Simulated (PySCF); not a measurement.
# SiSe (SMILES [Si][Se]): CCSDT/STO-6G

What is the energy change on altering one bond length of SiSe at CCSDT/STO-6G? The job is set up through a Python script.

Program for the calculation: PySCF 2.14.0.

7 further runs of the same task are left out: 7 set aside as unsound or not needed.

### Step 1. Starting point

SiSe has 2 atoms, charge 0, and is taken as a singlet. As SMILES, `[Si][Se]`. The coordinates come from a PBE0-D4/def2-TZVP relaxation.

Bond lengths: Si1–Se2 2.062 Å.

### Step 2. A single-point energy at CCSDT/STO-6G

input.py

```python
from pyscf import gto, cc

mol = gto.Mole()
mol.atom = '''
Si   0.000000   0.000000   0.031440
Se   0.000000   0.000000   2.093090
'''
mol.verbose = 3
mol.max_memory = 1860
mol.basis = 'sto-6g'
mol.build()

mf = mol.RHF()
mf.conv_tol = 1e-10
mf.kernel()
if not mf.converged:
    mf = mf.newton().run(mf.mo_coeff, mf.mo_occ)

mycc = cc.CCSDT(mf, frozen=14)
mycc.kernel()
energy = mycc.e_tot
print('Final energy', energy)
```

Run with:

```bash
$ OMP_NUM_THREADS=1 python input.py
```

Output:

```text
converged SCF energy = -2675.56123185861
_make_eris_incore_RCCSDT

WARN: A large `blksize` is being used, which may cause large memory consumption
      for storing contraction intermediates. If memory is sufficient, consider using
      `pyscf.cc.rccsdt_highm.RCCSDT` instead.

RCCSDT converged
E(RCCSDT) = -2675.651440981751   E_corr = -0.09020912314528172
E_corr(same-spin) = -0.0182383952186853
E_corr(oppo-spin) = -0.0719707279265964
Final energy -2675.651440981751
```

Run time: 2 s. Hardware: 1 thread of Arm Neoverse V1, shared host; peak memory 0.12 GiB.

### Step 3. The distorted shape

geometry.xyz

```xyz
2
SeSi
Si     0.000000     0.000000    -0.380910
Se     0.000000     0.000000     2.093090
```

calc.py

```python
from pyscf import gto, scf, cc

mol = gto.Mole()
mol.atom = 'geometry.xyz'
mol.max_memory = 1860
mol.verbose = 3
mol.basis = 'sto-6g'
mol.build()

myscf = scf.RHF(mol)
myscf.conv_tol = 1e-10
myscf.kernel()
if not myscf.converged:
    myscf = myscf.newton().run(myscf.mo_coeff, myscf.mo_occ)

mycc = cc.CCSDT(myscf, frozen=14)
mycc.kernel()
energy = mycc.e_tot
print('Final energy', energy)
```

Run with:

```bash
$ OMP_NUM_THREADS=1 python calc.py
```

Output:

```text
converged SCF energy = -2675.46788914604
_make_eris_incore_RCCSDT

WARN: A large `blksize` is being used, which may cause large memory consumption
      for storing contraction intermediates. If memory is sufficient, consider using
      `pyscf.cc.rccsdt_highm.RCCSDT` instead.

RCCSDT converged
E(RCCSDT) = -2675.59125384709   E_corr = -0.1233647010508077
E_corr(same-spin) = -0.0268610971609038
E_corr(oppo-spin) = -0.0965036038899039
Final energy -2675.59125384709
```

It took 2.3 s on 1 thread of Arm Neoverse V1, shared host; peak memory 0.1 GiB.

### Step 4. What came out

At CCSDT/STO-6G, 14 core orbitals frozen:

| quantity | value |
| --- | --- |
| first shape: total energy | -2675.65144 Eh |
| first shape: dipole moment (Hartree–Fock density) | 3.62 D |
| first shape: HOMO energy (Hartree–Fock orbitals) | -6.50 eV |
| first shape: LUMO energy (Hartree–Fock orbitals) | 5.44 eV |
| first shape: HOMO–LUMO gap (Hartree–Fock orbitals) | 11.94 eV |
| first shape: correlation energy (14 core orbitals frozen) | -90.2 mEh |
| first shape: T1 diagnostic | 0.024 |
| distorted shape: total energy | -2675.59125 Eh |
| distorted shape: dipole moment (Hartree–Fock density) | 5.69 D |
| distorted shape: HOMO energy (Hartree–Fock orbitals) | -4.65 eV |
| distorted shape: LUMO energy (Hartree–Fock orbitals) | 4.22 eV |
| distorted shape: HOMO–LUMO gap (Hartree–Fock orbitals) | 8.87 eV |
| distorted shape: correlation energy (14 core orbitals frozen) | -123.4 mEh |
| distorted shape: T1 diagnostic | 0.068 |
| energy change with the Si1–Se2 bond stretched from 2.062 to 2.474 Å | 1.638 eV |

In words: With the Si1–Se2 bond stretched from 2.062 to 2.474 Å the energy rises by 1.64 eV (38 kcal/mol). The first shape isn't relaxed at this level, so the change isn't measured from a minimum. The minimal basis adds a large error of its own. The T1 diagnostic (first shape) of 0.024 is above the customary mark for such species, so a single reference may not serve. The T1 diagnostic (distorted shape) of 0.068 is above the customary mark for such species, so a single reference may not serve.
